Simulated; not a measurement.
# Na3Ru: one candidate structure

Aim: relax Na3Ru from this start, Cu3Pd type (P4/mmm, No. 123), and see where it ends.

Computed with an electronic-structure code (DFT PBE, scalar-relativistic, plane waves, PAW, unless a step's input says otherwise).

### Step 1. The system as given

Symmetry: P4/mmm, No. 123, tetragonal system. The conventional cell has a = 4.171 Å, b = 4.171 Å, c = 4.128 Å, α = 90.00°, β = 90.00°, γ = 90.00°. Na (site symmetry mmm) is surrounded by 8 Na at 2.93 to 2.95 Å and 4 Ru at 2.93 Å. Na (site symmetry 4/mmm) has 8 Na at 2.93 Å and 4 Ru at 2.95 Å as nearest neighbours. Ru (site symmetry 4/mmm) is surrounded by 12 Na at 2.93 to 2.95 Å.

Coordinates:

```cif
data_structure
_symmetry_space_group_name_H-M 'P 1'
_symmetry_Int_Tables_number 1
_cell_length_a 4.1707
_cell_length_b 4.1707
_cell_length_c 4.1279
_cell_angle_alpha 90.000
_cell_angle_beta 90.000
_cell_angle_gamma 90.000
_cell_volume 71.80
loop_
_atom_site_label
_atom_site_type_symbol
_atom_site_fract_x
_atom_site_fract_y
_atom_site_fract_z
_atom_site_occupancy
Na1 Na 0.00000 0.50000 0.50000 1
Na2 Na 0.50000 0.00000 0.50000 1
Na3 Na 0.50000 0.50000 0.00000 1
Ru1 Ru 0.00000 0.00000 0.00000 1
```

This is candidate A: Cu3Pd type (P4/mmm, No. 123).

### Step 2. Probe: one point at the start (candidate A)

Input file input.yaml:

```yaml
crystal:
  lattice:
    - [4.1707431033, 0.0, 0.0]
    - [0.0, 4.1707431033, 0.0]
    - [0.0, 0.0, 4.1278736854]
  atoms:
    - { symbol: Na, position: [0.0, 0.5, 0.5] }
    - { symbol: Na, position: [0.5, 0.0, 0.5] }
    - { symbol: Na, position: [0.5, 0.5, 0.0] }
    - { symbol: Ru, position: [0.0, 0.0, 0.0] }
basis:
  ecutwfc: 420
kpoints:
  mp_grid: { grid: [4, 4, 4] }
hamiltonian:
  xc: pbe
scf:
  occupations: { method: gaussian, width: 0.1 }
  lower_state_search: "off"
output:
  forces: true
  stress: true
  eigenvalues: true
```

On the command line:

```bash
$ dft run input.yaml --threads 1 --pin off --max-ram 2560MiB --backend cpu --events-out ev --progress --plain --runs-dir out
```

Standard output (excerpt; [...] marks lines left out):

```text
Warning: RAYON_NUM_THREADS=1 ignored (pool sized by the plan → 1); use --threads N
[...]
Pseudopotentials: kind: paw
Pseudopotential: Na, paw, valence charge 9, recommended cutoff 420 eV (normal), Na.paw
Pseudopotential: Ru, paw, valence charge 16, recommended cutoff 420 eV (normal), Ru.paw
Functional definition: PBE
[...]
Crystal: 4 atoms, lattice volume = 71.805 Å³
Basis set: ecut = 420 eV, 1365 PW (Γ), exchange–correlation on 60×60×60 points (8 copies of the dense FFT grid, shifted against one another)
Bands: 26, of which v1, the nominal top of the filled ones, is band 22 counted from 1 (21 counted from 0)
Symmetry: 16 space group operations
Space group: P4/mmm (ITA 123), of the structure as read, at distance tolerance 4.2e-5 Å
k-points: 18 of 64
[...]
SCF iter   1: F=—  HF=-10334.027890 eV  |F-HF|=—  |Δ(HF+E_count)|=         —  Δρ=1.63e-2  dr2=1.50e-1  ethr=1.77e-3  ⟨swp⟩=5.1  Hψ=1677  notcnv=0
[...]
SCF iter   7: F=-10334.010261 eV  HF=-10334.010261 eV  |F-HF|=6.91e-9  |Δ(HF+E_count)|=   1.19e-7  Δρ=9.27e-6  dr2=6.84e-8  ethr=2.33e-10  ⟨swp⟩=3.3  Hψ=1972  notcnv=0
the search or the solves at the SCF's close seem to have found levels that the self-consistency loop had missed (the run counts 2). By its estimate they hold under 1e-12 electrons; where the run keeps them, the occupations were computed again with them
[...]
SCF converged after 7 iterations
Free energy (F): -10334.010261 eV
[...]
E sigma→0 (E₀):  -10334.008229 eV
Entropy (-TS):   -0.004062 eV (-1.016 meV/atom)
Fermi energy:    8.066005 eV
[...]
--- Forces (eV/Å), atoms counted from 1 ---
  atom   1  Na     0.00000000    -0.00000000     0.00000000
  atom   2  Na     0.00000000     0.00000000     0.00000000
  atom   3  Na     0.00000000     0.00000000     0.00000000
  atom   4  Ru    -0.00000000     0.00000000     0.00000000
[...]
--- Stress (GPa, compression-positive) ---
        8.632355       0.000000       0.000000
        0.000000       8.632355       0.000000
        0.000000       0.000000       8.852175
  P = ⅓ Tr σ = 8.7056 GPa (87.056 kbar)
--- Band table (eV; the first three rows and the last of 18) ---
  k-point 0: bands = ["-62.9603", "-43.9192", "-43.8632", "-43.8445", "-33.0300", "-33.0300", "-33.0259", "-15.9960", "-15.9701", "-15.9701", "-15.7690", "-15.7690", "-15.7416", "-15.7207", "-15.7156", "-15.7156", "3.4886", "6.7470", "6.7484", "7.7263", "7.7432", "7.7432", "11.6792", [...]
[...]
```

Run time: 2.3 s. Hardware: 1 thread of Arm Neoverse V1, shared host; peak memory 0.32 GiB.

The probe gives pressure 8.7 GPa, largest force 0.00 eV/Å, gap on this mesh none (metal). With stress or forces this large, a rough relaxation on a coarse mesh goes ahead of the careful one.

### Step 3. Rough relaxation on the coarse mesh (candidate A)

Edit input.yaml of step 2 so:

```diff
@@ -23 +23,6 @@
   eigenvalues: true
+relax:
+  adjacent_minimum: "off"
+  f_tol: 0.04
+  max_steps: 70
+  cell: { stress_tol: 0.4 }
```

On the command line:

```bash
$ dft run input.yaml --threads 1 --pin off --max-ram 2560MiB --backend cpu --events-out ev --progress --plain --runs-dir out
```

Standard output:

```text
Warning: RAYON_NUM_THREADS=1 ignored (pool sized by the plan → 1); use --threads N
Engine: dft, aarch64-unknown-linux-gnu
Pseudopotentials: kind: paw
Pseudopotential: Na, paw, valence charge 9, recommended cutoff 420 eV (normal), Na.paw
Pseudopotential: Ru, paw, valence charge 16, recommended cutoff 420 eV (normal), Ru.paw
Functional definition: PBE
  parameter kappa = 0.804
  parameter beta = 0.06672455060314922
  exchange = pbe_x(kappa = kappa, mu = beta*pi^2/3)
  correlation = pbe_c(beta = beta)
Crystal: 4 atoms, lattice volume = 71.805 Å³
Basis set: ecut = 420 eV, 1365 PW (Γ), exchange–correlation on 60×60×60 points (8 copies of the dense FFT grid, shifted against one another)
Bands: 26, of which v1, the nominal top of the filled ones, is band 22 counted from 1 (21 counted from 0)
Symmetry: 16 space group operations
Space group: P4/mmm (ITA 123), of the structure as read, at distance tolerance 4.2e-5 Å
k-points: 18 of 64
Non-local potential: Na, projectors of the file, l = 0: 3, l = 1: 2, l = 2: 1
Non-local potential: Ru, projectors of the file, l = 0: 3, l = 1: 2, l = 2: 2, l = 3: 1
PAW form: soft (Blöchl's): semilocal exchange-correlation on the pseudo side does not see the compensation charge
PAW one-centre angular grid: Na, 110 points (default); XC on 64 Gauss nodes
PAW one-centre angular grid: Ru, 590 points (default); XC on 64 Gauss nodes
Initial density: superposition of atomic densities (neutral atoms: chi_scale 0, normalization atom), corrected by the library's trained network
Initial wavefunctions: pseudopotential atomic-orbital guess
Functional: x = pbe(κ = 0.804, μ = 0.2195149727645171), c = pbe(β = 0.06672455060314922)
SCF iter   1: F=—  HF=-10334.027890 eV  |F-HF|=—  |Δ(HF+E_count)|=         —  Δρ=1.63e-2  dr2=1.50e-1  ethr=1.77e-3  ⟨swp⟩=5.1  Hψ=1677  notcnv=0
preconditioner: auto → Resta (q_TF=auto, 2.505 Å⁻¹)  ε∞=15.1  [insulator: Δε(μ)=0.308 eV  Ē_g=3.868 eV  σ=0.100 eV  W_gap=0.79  n_scr=18 (ndim 8)  ℏωp=14.5 eV  f_vac=0.000  D(μ)=0.81/eV (n_scr^D=0)  ε∞_Penn≈15.1]
SCF iter   2: F=—  HF=-10334.016255 eV  |F-HF|=—  |Δ(HF+E_count)|=   1.16e-2  Δρ=8.04e-3  dr2=4.11e-2  ethr=3.48e-4  ⟨swp⟩=1.2  Hψ=615  notcnv=0
SCF iter   3: F=—  HF=-10334.010892 eV  |F-HF|=—  |Δ(HF+E_count)|=   5.36e-3  Δρ=1.09e-3  dr2=2.72e-3  ethr=9.56e-5  ⟨swp⟩=1.3  Hψ=477  notcnv=0
SCF iter   4: F=—  HF=-10334.010400 eV  |F-HF|=—  |Δ(HF+E_count)|=   4.92e-4  Δρ=4.51e-4  dr2=1.28e-4  ethr=6.32e-6  ⟨swp⟩=2.0  Hψ=539  notcnv=0
SCF iter   5: F=—  HF=-10334.010367 eV  |F-HF|=—  |Δ(HF+E_count)|=   3.29e-5  Δρ=1.22e-4  dr2=1.25e-5  ethr=2.99e-7  ⟨swp⟩=2.8  Hψ=850  notcnv=0
SCF iter   6: F=—  HF=-10334.010261 eV  |F-HF|=—  |Δ(HF+E_count)|=   1.06e-4  Δρ=4.64e-5  dr2=1.93e-6  ethr=2.90e-8  ⟨swp⟩=2.0  Hψ=776  notcnv=0
SCF iter   7: F=-10334.010261 eV  HF=-10334.010261 eV  |F-HF|=6.91e-9  |Δ(HF+E_count)|=   1.19e-7  Δρ=9.27e-6  dr2=6.84e-8  ethr=2.33e-10  ⟨swp⟩=3.3  Hψ=1972  notcnv=0
the search or the solves at the SCF's close seem to have found levels that the self-consistency loop had missed (the run counts 2). By its estimate they hold under 1e-12 electrons; where the run keeps them, the occupations were computed again with them
SCF 1 converged in 7 iterations: F = -10334.010261 eV  dr2 = 6.84e-8
relax step   1: F+E_penalty+E_count = -10334.01026058 eV  Δ(F+E_penalty+E_count) = +0.000e0 eV  max|allowed force component| = 3.111e-29 eV/Å  Δτ_max = 0.0000 Å  P = +8.706 GPa  Ω = 71.805 Å³  (7 SCF iters, dr2 threshold 1.00e-7 eV, accepted)
Crystal: 4 atoms, lattice volume = 82.657 Å³
Basis set: ecut = 420 eV, 1623 PW (Γ), exchange–correlation on 60×60×60 points (8 copies of the dense FFT grid, shifted against one another)
Initial density: handed on by an earlier stage of this run
Initial wavefunctions: those handed on with the density
iter 1 solved again at ethr=8.02e-4 eV; its pass at ethr=3.10e-3 eV (dr2=3.45e-1 eV) is discarded
SCF iter   1: F=—  HF=-10334.404349 eV  |F-HF|=—  |Δ(HF+E_count)|=         —  Δρ=1.53e-2  dr2=3.56e-1  ethr=8.02e-4  ⟨swp⟩=1.0  Hψ=2268  notcnv=0
preconditioner: auto → Resta (q_TF=auto, 2.447 Å⁻¹)  ε∞=15.2  [insulator: Δε(μ)=0.249 eV  Ē_g=3.597 eV  σ=0.100 eV  W_gap=0.86  n_scr=18 (ndim 8)  ℏωp=13.5 eV  f_vac=0.000  D(μ)=1.02/eV (n_scr^D=6)  ε∞_Penn≈15.2]
SCF iter   2: F=—  HF=-10334.367432 eV  |F-HF|=—  |Δ(HF+E_count)|=   3.69e-2  Δρ=6.38e-3  dr2=6.81e-2  ethr=8.02e-4  ⟨swp⟩=1.8  Hψ=507  notcnv=0
SCF iter   3: F=—  HF=-10334.360081 eV  |F-HF|=—  |Δ(HF+E_count)|=   7.35e-3  Δρ=1.09e-3  dr2=1.19e-3  ethr=1.58e-4  ⟨swp⟩=2.0  Hψ=539  notcnv=0
SCF iter   4: F=—  HF=-10334.359969 eV  |F-HF|=—  |Δ(HF+E_count)|=   1.11e-4  Δρ=3.54e-4  dr2=1.07e-4  ethr=2.77e-6  ⟨swp⟩=2.2  Hψ=849  notcnv=0
SCF iter   5: F=—  HF=-10334.359982 eV  |F-HF|=—  |Δ(HF+E_count)|=   1.23e-5  Δρ=1.31e-4  dr2=2.19e-5  ethr=2.48e-7  ⟨swp⟩=2.8  Hψ=879  notcnv=0
SCF iter   6: F=—  HF=-10334.359984 eV  |F-HF|=—  |Δ(HF+E_count)|=   2.12e-6  Δρ=5.59e-5  dr2=5.67e-6  ethr=5.09e-8  ⟨swp⟩=2.2  Hψ=742  notcnv=0
SCF iter   7: F=—  HF=-10334.359983 eV  |F-HF|=—  |Δ(HF+E_count)|=   4.57e-7  Δρ=1.52e-5  dr2=5.03e-7  ethr=1.32e-8  ⟨swp⟩=1.3  Hψ=478  notcnv=0
SCF iter   8: F=-10334.359983 eV  HF=-10334.359983 eV  |F-HF|=5.43e-8  |Δ(HF+E_count)|=   7.82e-8  Δρ=8.61e-6  dr2=8.12e-8  ethr=9.30e-10  ⟨swp⟩=3.7  Hψ=1344  notcnv=0
SCF 2 converged in 8 iterations: F = -10334.359983 eV  dr2 = 8.12e-8
relax step   2: F+E_penalty+E_count = -10334.35998328 eV  Δ(F+E_penalty+E_count) = -3.497e-1 eV  max|allowed force component| = 6.922e-29 eV/Å  Δτ_max = 0.0000 Å  P = +2.326 GPa  Ω = 82.657 Å³  energy of the carried Pulay correction = -1.140e-3 eV  (8 SCF iters, dr2 threshold 4.00e-7 eV, accepted)
Crystal: 4 atoms, lattice volume = 87.468 Å³
Basis set: ecut = 420 eV, 1743 PW (Γ), exchange–correlation on 60×60×60 points (8 copies of the dense FFT grid, shifted against one another)
iter 1 solved again at ethr=1.86e-4 eV; its pass at ethr=3.10e-3 eV (dr2=7.98e-2 eV) is discarded
SCF iter   1: F=—  HF=-10334.410761 eV  |F-HF|=—  |Δ(HF+E_count)|=         —  Δρ=6.92e-3  dr2=8.15e-2  ethr=1.86e-4  ⟨swp⟩=1.0  Hψ=2205  notcnv=0
preconditioner: auto → Resta (q_TF=auto, 2.424 Å⁻¹)  ε∞=16.2  [insulator: Δε(μ)=0.235 eV  Ē_g=3.383 eV  σ=0.100 eV  W_gap=0.87  n_scr=18 (ndim 8)  ℏωp=13.2 eV  f_vac=0.000  D(μ)=1.07/eV (n_scr^D=6)  ε∞_Penn≈16.2]
SCF iter   2: F=—  HF=-10334.402638 eV  |F-HF|=—  |Δ(HF+E_count)|=   8.12e-3  Δρ=2.84e-3  dr2=1.54e-2  ethr=1.86e-4  ⟨swp⟩=1.4  Hψ=478  notcnv=0
SCF iter   3: F=—  HF=-10334.400925 eV  |F-HF|=—  |Δ(HF+E_count)|=   1.71e-3  Δρ=4.73e-4  dr2=2.83e-4  ethr=3.58e-5  ⟨swp⟩=2.0  Hψ=536  notcnv=0
SCF iter   4: F=—  HF=-10334.401033 eV  |F-HF|=—  |Δ(HF+E_count)|=   1.07e-4  Δρ=1.38e-4  dr2=1.70e-5  ethr=6.58e-7  ⟨swp⟩=2.1  Hψ=805  notcnv=0
SCF iter   5: F=—  HF=-10334.401032 eV  |F-HF|=—  |Δ(HF+E_count)|=   4.08e-7  Δρ=5.10e-5  dr2=3.49e-6  ethr=3.94e-8  ⟨swp⟩=2.2  Hψ=824  notcnv=0
SCF iter   6: F=—  HF=-10334.401033 eV  |F-HF|=—  |Δ(HF+E_count)|=   2.13e-7  Δρ=2.13e-5  dr2=8.06e-7  ethr=8.11e-9  ⟨swp⟩=2.1  Hψ=645  notcnv=0
SCF iter   7: F=-10334.401033 eV  HF=-10334.401033 eV  |F-HF|=7.95e-8  |Δ(HF+E_count)|=   5.96e-8  Δρ=7.18e-6  dr2=1.18e-7  ethr=9.30e-10  ⟨swp⟩=3.6  Hψ=1344  notcnv=0
SCF 3 converged in 7 iterations: F = -10334.401033 eV  dr2 = 1.18e-7
relax step   3: F+E_penalty+E_count = -10334.40103256 eV  Δ(F+E_penalty+E_count) = -4.105e-2 eV  max|allowed force component| = 1.361e-29 eV/Å  Δτ_max = 0.0000 Å  P = +0.502 GPa  Ω = 87.468 Å³  energy of the carried Pulay correction = -1.596e-3 eV  (7 SCF iters, dr2 threshold 4.00e-7 eV, accepted)
Crystal: 4 atoms, lattice volume = 89.229 Å³
iter 1 solved again at ethr=2.41e-5 eV; its pass at ethr=3.10e-3 eV (dr2=1.04e-2 eV) is discarded
SCF iter   1: F=—  HF=-10334.404408 eV  |F-HF|=—  |Δ(HF+E_count)|=         —  Δρ=2.56e-3  dr2=1.15e-2  ethr=2.41e-5  ⟨swp⟩=1.1  Hψ=2199  notcnv=0
preconditioner: auto → Resta (q_TF=auto, 2.416 Å⁻¹)  ε∞=16.6  [insulator: Δε(μ)=0.235 eV  Ē_g=3.300 eV  σ=0.100 eV  W_gap=0.88  n_scr=18 (ndim 8)  ℏωp=13.0 eV  f_vac=0.000  D(μ)=1.14/eV (n_scr^D=6)  ε∞_Penn≈16.6]
SCF iter   2: F=—  HF=-10334.403311 eV  |F-HF|=—  |Δ(HF+E_count)|=   1.10e-3  Δρ=1.04e-3  dr2=2.13e-3  ethr=2.41e-5  ⟨swp⟩=1.4  Hψ=479  notcnv=0
SCF iter   3: F=—  HF=-10334.403071 eV  |F-HF|=—  |Δ(HF+E_count)|=   2.40e-4  Δρ=1.73e-4  dr2=4.76e-5  ethr=4.96e-6  ⟨swp⟩=2.0  Hψ=523  notcnv=0
SCF iter   4: F=—  HF=-10334.403251 eV  |F-HF|=—  |Δ(HF+E_count)|=   1.81e-4  Δρ=5.26e-5  dr2=2.22e-6  ethr=1.11e-7  ⟨swp⟩=2.1  Hψ=797  notcnv=0
SCF iter   5: F=—  HF=-10334.403251 eV  |F-HF|=—  |Δ(HF+E_count)|=   1.02e-7  Δρ=1.89e-5  dr2=5.43e-7  ethr=5.17e-9  ⟨swp⟩=2.0  Hψ=720  notcnv=0
SCF iter   6: F=-10334.403251 eV  HF=-10334.403251 eV  |F-HF|=3.08e-8  |Δ(HF+E_count)|=   2.06e-8  Δρ=6.41e-6  dr2=7.15e-8  ethr=9.30e-10  ⟨swp⟩=4.1  Hψ=1502  notcnv=0
SCF 4 converged in 6 iterations: F = -10334.403251 eV  dr2 = 7.15e-8
relax step   4: F+E_penalty+E_count = -10334.40325094 eV  Δ(F+E_penalty+E_count) = -2.218e-3 eV  max|allowed force component| = 2.584e-29 eV/Å  Δτ_max = 0.0000 Å  P = -0.076 GPa  Ω = 89.229 Å³  energy of the carried Pulay correction = -1.756e-3 eV  (6 SCF iters, dr2 threshold 4.00e-7 eV, accepted)
Initial wavefunctions: pseudopotential atomic-orbital guess (no wavefunctions were taken with the density)
iter 1 solved again at ethr=1.44e-7 eV; its pass at ethr=3.10e-3 eV (dr2=6.21e-5 eV) is discarded
SCF iter   1: F=—  HF=-10334.402927 eV  |F-HF|=—  |Δ(HF+E_count)|=         —  Δρ=9.19e-4  dr2=4.83e-5  ethr=1.44e-7  ⟨swp⟩=3.0  Hψ=3034  notcnv=0
preconditioner: auto → Resta (q_TF=auto, 2.416 Å⁻¹)  ε∞=16.8  [insulator: Δε(μ)=0.237 eV  Ē_g=3.283 eV  σ=0.100 eV  W_gap=0.89  n_scr=18 (ndim 8)  ℏωp=13.0 eV  f_vac=0.000  D(μ)=1.17/eV (n_scr^D=6)  ε∞_Penn≈16.8]
SCF iter   2: F=—  HF=-10334.407837 eV  |F-HF|=—  |Δ(HF+E_count)|=   4.91e-3  Δρ=4.58e-4  dr2=8.39e-6  ethr=1.12e-7  ⟨swp⟩=2.0  Hψ=723  notcnv=0
SCF iter   3: F=—  HF=-10334.409102 eV  |F-HF|=—  |Δ(HF+E_count)|=   1.26e-3  Δρ=1.74e-4  dr2=2.84e-6  ethr=1.95e-8  ⟨swp⟩=2.0  Hψ=706  notcnv=0
SCF iter   4: F=—  HF=-10334.409300 eV  |F-HF|=—  |Δ(HF+E_count)|=   1.98e-4  Δρ=4.65e-6  dr2=1.20e-8  ethr=6.60e-9  ⟨swp⟩=2.0  Hψ=731  notcnv=0
iter 5 did not close the SCF: its close was put off for the readings that it lacked (scf_convergence_deferred on its scf_iter line)
SCF iter   5: F=-10334.409300 eV  HF=-10334.409300 eV  |F-HF|=7.89e-10  |Δ(HF+E_count)|=   3.28e-8  Δρ=1.45e-6  dr2=1.74e-9  ethr=2.80e-11  ⟨swp⟩=2.0  Hψ=832  notcnv=0
SCF iter   6: F=-10334.409300 eV  HF=-10334.409300 eV  |F-HF|=2.11e-10  |Δ(HF+E_count)|=  9.97e-10  Δρ=4.70e-7  dr2=3.03e-10  ethr=4.05e-12  ⟨swp⟩=2.1  Hψ=1682  notcnv=0
SCF 5 converged in 6 iterations: F = -10334.409300 eV  dr2 = 3.03e-10
relax step   5: F+E_penalty+E_count = -10334.40930008 eV  Δ(F+E_penalty+E_count) = -6.049e-3 eV  max|allowed force component| = 1.992e-29 eV/Å  Δτ_max = 0.0000 Å  P = +0.116 GPa  Ω = 89.229 Å³  stress off target by 1.37e-1 GPa  SCF on the basis re-selected at this cell (its energy is not comparable with the rows above)  (6 SCF iters)
basis re-selected at this cell: Δ(F+E_penalty+E_count) = -6.049e-3 eV, ΔP = +0.191 GPa vs the last step (what re-selecting the basis moved, of the pressure what is left beyond the Pulay correction that the steps carried, after the strain that the cell walked since its last selection, with what the two solves' SCF thresholds leave and, on support functions, any second-order correction that the steps lacked; it is no measure of the basis error at this ecutwfc). This SCF's stress stands 1.37e-1 GPa from its target on what of the cell is left free (relax.cell.stress_tol is 4.00e-1 GPa) and its largest allowed force component is 1.99e-29 eV/Å (relax.f_tol is 4.00e-2 eV/Å): within both
SCF converged after 6 iterations
Free energy (F): -10334.409300 eV
Harris-Foulkes:  -10334.409300 eV  (|F-HF|=2.11e-10)
Internal energy: -10334.403445 eV  (E = F + TS)
E sigma→0 (E₀):  -10334.406373 eV
Entropy (-TS):   -0.005855 eV (-1.464 meV/atom)
Fermi energy:    5.831602 eV
--- Per-component energies (eV) ---
  E_band       = -888.791587
  E_kinetic    = 879.642630
  E_local      = -5874.051074  (includes V_loc(G=0)·N_el)
  E_nonlocal   = 695.143596
  E_hartree    = 2070.162603
  E_xc         = -304.567085
  E_vxc        = -385.342851  (∫ρ·V_xc dr)
  E_paw        = -4252.497628  (= ΣΔE_a)
  E_vpaw       = -344.508742  (= ΣTr[D̂ρ^β])
  E_aug_tail   = -0.000273  (compensation charges beyond the density's cutoff)
  E_ewald      = -3548.236214
  E_smearing   = -0.005855  (= −TS)
  E_closure    = 0.000000  (closes the sum)
  Σ components = -10334.409300   (vs F -10334.409300, Δ=0.00e0)
--- Forces (eV/Å), atoms counted from 1 ---
  atom   1  Na     0.00000000     0.00000000     0.00000000
  atom   2  Na    -0.00000000    -0.00000000     0.00000000
  atom   3  Na    -0.00000000     0.00000000     0.00000000
  atom   4  Ru     0.00000000    -0.00000000     0.00000000
  max |Σ_I F_I| component: 4.65e-29 eV/Å
--- Stress (GPa, compression-positive) ---
        0.105211      -0.000000       0.000000
       -0.000000       0.105211       0.000000
        0.000000       0.000000       0.136939
  P = ⅓ Tr σ = 0.1158 GPa (1.158 kbar)
--- Band table (eV; the first three rows and the last of 18) ---
  k-point 0: bands = ["-65.1751", "-46.1254", "-46.1072", "-46.1018", "-35.2248", "-35.2248", "-35.2244", "-18.1462", "-18.1390", "-18.1390", "-18.0029", "-18.0029", "-17.9965", "-17.9890", "-17.9890", "-17.9890", "1.8535", "4.9265", "4.9272", "5.6442", "5.6468", "5.6468", "9.0892", "9.1516", "9.1516", "9.1889"]
  k-point 1: bands = ["-65.1751", "-46.1229", "-46.1096", "-46.1017", "-35.2249", "-35.2248", "-35.2248", "-18.1348", "-18.1311", "-18.1311", "-18.0096", "-18.0096", "-18.0048", "-17.9980", "-17.9903", "-17.9903", "2.3578", "4.9550", "4.9863", "5.5207", "5.5207", "5.6647", "6.8674", "9.6968", "9.6968", "10.1935"]
  k-point 2: bands = ["-65.1751", "-46.1185", "-46.1140", "-46.1017", "-35.2254", "-35.2247", "-35.2247", "-18.1221", "-18.1221", "-18.1197", "-18.0243", "-18.0181", "-18.0181", "-17.9995", "-17.9911", "-17.9911", "3.4397", "4.1708", "5.0475", "5.4093", "5.4093", "5.6854", "6.0079", "10.3237", "10.6076", "10.6076"]
  k-point 17: bands = ["-65.1751", "-46.1184", "-46.1078", "-46.1078", "-35.2259", "-35.2259", "-35.2254", "-18.2236", "-18.0708", "-18.0708", "-18.0642", "-18.0588", "-18.0527", "-17.9601", "-17.9601", "-17.9551", "4.9085", "4.9085", "4.9096", "5.9249", "5.9300", "6.9552", "7.3120", "7.3626", "7.3626", "7.3652"]
--- Relaxed structure (4 steps of the walk, 4 accepted, 1 SCFs on fresh bases) ---
  F+E_penalty+E_count = -10334.40930008 eV   max|allowed force component| = 1.992e-29 eV/Å   (the final SCF, on the basis selected at the relaxed cell)
  cell:  # Å, volume = 89.2292 Å³
    - [4.472254831598131, -2.1258315642776517e-33, 0.0]
    - [-2.1258315642776517e-33, 4.472254831598131, 0.0]
    - [0.0, 0.0, 4.461222920233889]
  atoms:
    - { symbol: Na, position: [1.1905044292813559e-35, 0.5000000000000001, 0.49999999999999994] }
    - { symbol: Na, position: [0.5000000000000001, -1.4430356718562525e-36, 0.49999999999999994] }
    - { symbol: Na, position: [0.5000000000000001, 0.5000000000000001, 0.0] }
    - { symbol: Ru, position: [1.1905044292813619e-35, -2.8860713437123926e-36, 0.0] }
```

It took 11 s on 1 thread of Arm Neoverse V1, shared host; peak memory 0.34 GiB.

Step by step:

```csv
step,E - E(step 1) (eV/cell),largest force component (eV/Å),pressure (GPa),volume (Å³)
1,0.0000,0.0000,8.71,71.80
2,-0.3497,0.0000,2.33,82.66
3,-0.3908,0.0000,0.50,87.47
4,-0.3930,0.0000,-0.08,89.23
5,-0.3990,0.0000,0.12,89.23
```

Step 1 is the start. Step 5 repeats the geometry before it on a plane-wave basis chosen anew for that cell, so its energy need not be comparable with the rows above.

|  | before | after | change |
| --- | --- | --- | --- |
| a (Å) | 4.171 | 4.472 | +7.2 % |
| b (Å) | 4.171 | 4.472 | +7.2 % |
| c (Å) | 4.128 | 4.461 | +8.1 % |
| volume (Å³/atom) | 17.95 | 22.31 | +24.3 % |
| shortest distance (Å) | 2.934 | 3.158 | +7.6 % |
| space group (0.01 Å) | P4/mmm | P4/mmm | same |

Forces and stress were held to the start's 16 operations: a distortion of lower symmetry was not tested.

(Continued in part 2 of 2.)
